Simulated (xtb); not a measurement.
**GFN1-xTB run of CH6B2Ge (SMILES B1[BH][GeH2][CH2]1)**


The results are computed with xtb 6.7.1.

4 further runs of the same task are left out: 1 for a known fault of the program, 3 set aside as unsound or not needed.

## (1) The structure to begin with

CH6B2Ge has 10 atoms, charge 0, and is taken as a singlet. As SMILES, `B1[BH][GeH2][CH2]1`. At this shape a bond of the SMILES string is far longer than usual.

Bond lengths: B1–B2 1.557 Å, B2–Ge3 1.942 Å, B1–C4 1.598 Å, Ge3–C4 2.120 Å, B1–H5 1.163 Å, B2–H6 1.179 Å, Ge3–H7 1.523 Å, Ge3–H8 1.524 Å, C4–H9 1.086 Å. Some angles: B1–B2–Ge3 113.0°, B2–B1–C4 73.0°, B2–Ge3–C4 54.9°, B1–C4–Ge3 102.9°, B1–B2–H6 119.6°, Ge3–B2–H6 111.1°, B2–B1–H5 156.3°, C4–B1–H5 128.3°, B2–Ge3–H7 124.0°, B2–Ge3–H8 130.7°. A long bond or contact: C4–H10 1.633 Å.

## (2) Energy and gradient at GFN1-xTB

The input, input.xyz:

```xyz
10
start
B     -0.00827900    -1.18769400    -1.20210300
B      0.00558100    -1.65946400     0.28195700
Ge    -0.25894900    -0.20701400     1.54395700
C      0.67816100    -0.02322400    -0.34887300
H     -0.04178900    -1.31027400    -2.35825300
H      0.85121100    -2.39332400     0.65087700
H      0.75309100     0.18849600     2.61156700
H     -1.15440900     1.02425600     1.46931700
H      1.74839100     0.14193600    -0.42952300
H     -0.11379000     1.32633000    -0.81565000
```

Launch:

```bash
$ xtb input.xyz --grad --gfn 1 > out.txt 2> xtb.err
```

What it wrote, cut to the lines that bear on the results:

```text
* xtb version 6.7.1
[...]
          :  # basis functions                  34          :
[...]
          :  # electrons                        20          :
[...]
          :  Hamiltonian                  GFN1-xTB          :
[...]
          :  net charge                          0          :
          :  unpaired electrons                  0          :
[...]
   *** convergence criteria satisfied after 12 iterations ***
[...]
         ::                     SUMMARY                     ::
         :::::::::::::::::::::::::::::::::::::::::::::::::::::
         :: total energy              -9.662277935422 Eh    ::
         :: gradient norm              0.111876782406 Eh/a0 ::
         :: HOMO-LUMO gap              2.545444475935 eV    ::
         ::.................................................::
         :: SCC energy                -9.777596828738 Eh    ::
         :: -> electrostatic           0.012697335711 Eh    ::
         :: repulsion energy           0.118581182275 Eh    ::
         :: dispersion energy         -0.003262288959 Eh    ::
         :: halogen bond corr.         0.000000000000 Eh    ::
         :: add. restraining           0.000000000000 Eh    ::
         :: total charge              -0.000000000000 e     ::
         :::::::::::::::::::::::::::::::::::::::::::::::::::::
[...]
        10        2.0000           -0.4085073             -11.1160 (HOMO)
        11                         -0.3149639              -8.5706 (LUMO)
[...]
     #   Z sym  total        # sym  WBO       # sym  WBO       # sym  WBO
 ---------------------------------------------------------------------------
     1   5 B    3.214 --     2 B    1.080     5 H    0.949     4 C    0.927
                             3 Ge   0.137
     2   5 B    3.511 --     1 B    1.080     3 Ge   1.031     6 H    0.830
                             4 C    0.416
     3  32 Ge   4.018 --     2 B    1.031     7 H    0.906     8 H    0.905
                             4 C    0.804     1 B    0.137
     4   6 C    3.907 --     9 H    0.954     1 B    0.927     3 Ge   0.804
                            10 H    0.786     2 B    0.416
     5   1 H    0.999 --     1 B    0.949
     6   1 H    0.998 --     2 B    0.830
     7   1 H    0.998 --     3 Ge   0.906
     8   1 H    1.002 --     3 Ge   0.905
     9   1 H    1.005 --     4 C    0.954
[...]
          | TOTAL ENERGY               -9.662277935422 Eh   |
          | GRADIENT NORM               0.111876782406 Eh/α |
          | HOMO-LUMO GAP               2.545444475935 eV   |
           -------------------------------------------------
[...]
```

Standard error:

```text
normal termination of xtb
```

Wall time 0.029 s (1 thread of Intel Xeon 6975P-C (Granite Rapids), shared host).

## (3) Energy and gradient at GFN1-xTB (ddCOSMO furane)

The input, start.xyz:

```xyz
10

B     -0.00828    -1.18769    -1.20210
B      0.00558    -1.65946     0.28196
Ge    -0.25895    -0.20701     1.54396
C      0.67816    -0.02322    -0.34887
H     -0.04179    -1.31027    -2.35825
H      0.85121    -2.39332     0.65088
H      0.75309     0.18850     2.61157
H     -1.15441     1.02426     1.46932
H      1.74839     0.14194    -0.42952
H     -0.11379     1.32633    -0.81565
```

Launch:

```bash
$ xtb start.xyz --gfn 1 --grad --cosmo furane -c 0 --parallel 1 > start.out
```

What it wrote, cut to the lines that bear on the results:

```text
* xtb version 6.7.1
[...]
      * Solvation model:               COSMO
        Solvent                        furane
[...]
        Solvent mass                       6.8070E+01 g/mol
[...]
          :  # basis functions                  34          :
[...]
          :  # electrons                        20          :
[...]
          :  Hamiltonian                  GFN1-xTB          :
[...]
          :  net charge                          0          :
          :  unpaired electrons                  0          :
[...]
   *** convergence criteria satisfied after 13 iterations ***
[...]
         ::                     SUMMARY                     ::
         :::::::::::::::::::::::::::::::::::::::::::::::::::::
         :: total energy              -9.682869685581 Eh    ::
         :: total w/o Gsasa/hb        -9.662705902928 Eh    ::
         :: gradient norm              0.112589558351 Eh/a0 ::
         :: HOMO-LUMO gap              2.568723380689 eV    ::
         ::.................................................::
         :: SCC energy                -9.798188583890 Eh    ::
         :: -> electrostatic           0.012897968319 Eh    ::
         :: -> Gsolv                  -0.020677949716 Eh    ::
         ::    -> Gelec               -0.000514167064 Eh    ::
         ::    -> Gsasa               -0.020163782652 Eh    ::
         ::    -> Ghb                  0.000000000000 Eh    ::
         ::    -> Gshift               0.000000000000 Eh    ::
         :: repulsion energy           0.118581186890 Eh    ::
         :: dispersion energy         -0.003262288580 Eh    ::
         :: halogen bond corr.         0.000000000000 Eh    ::
[...]
        10        2.0000           -0.4082652             -11.1095 (HOMO)
        11                         -0.3138663              -8.5407 (LUMO)
[...]
          | TOTAL ENERGY               -9.682869685581 Eh   |
          | GRADIENT NORM               0.112589558351 Eh/α |
          | HOMO-LUMO GAP               2.568723380689 eV   |
           -------------------------------------------------
[...]
```

Standard error:

```text
normal termination of xtb
```

Run time: 0.082 s. Hardware: 1 thread of Intel Xeon 6975P-C (Granite Rapids), shared host.

## (4) What came out

At GFN1-xTB:

| quantity | value |
| --- | --- |
| gas phase: total energy | -9.66228 Eh |
| gas phase: dipole moment | 0.93 D |
| gas phase: HOMO energy | -11.12 eV |
| gas phase: LUMO energy | -8.57 eV |
| gas phase: HOMO–LUMO gap | 2.55 eV |
| gas phase: dispersion energy | -8.57 kJ/mol |
| gas phase: largest force on an atom | 3.992 eV/Å |
| ddCOSMO, furane: total energy | -9.68287 Eh |
| ddCOSMO, furane: dipole moment | 0.97 D |
| ddCOSMO, furane: HOMO energy | -11.11 eV |
| ddCOSMO, furane: LUMO energy | -8.54 eV |
| ddCOSMO, furane: HOMO–LUMO gap | 2.57 eV |
| ddCOSMO, furane: dispersion energy | -8.57 kJ/mol |
| ddCOSMO, furane: solvent term in the energy | -54.3 kJ/mol |
| ddCOSMO, furane: largest force on an atom | 3.996 eV/Å |
| energy change from gas to solvent at fixed shape | -0.560 eV |

**Reading.** The solvent model (ddCOSMO, furane) lowers the energy by 0.56 eV (−12.9 kcal/mol) at the same shape. Mulliken charges (gas phase) run from -0.13 on C4 to +0.16 on B1.
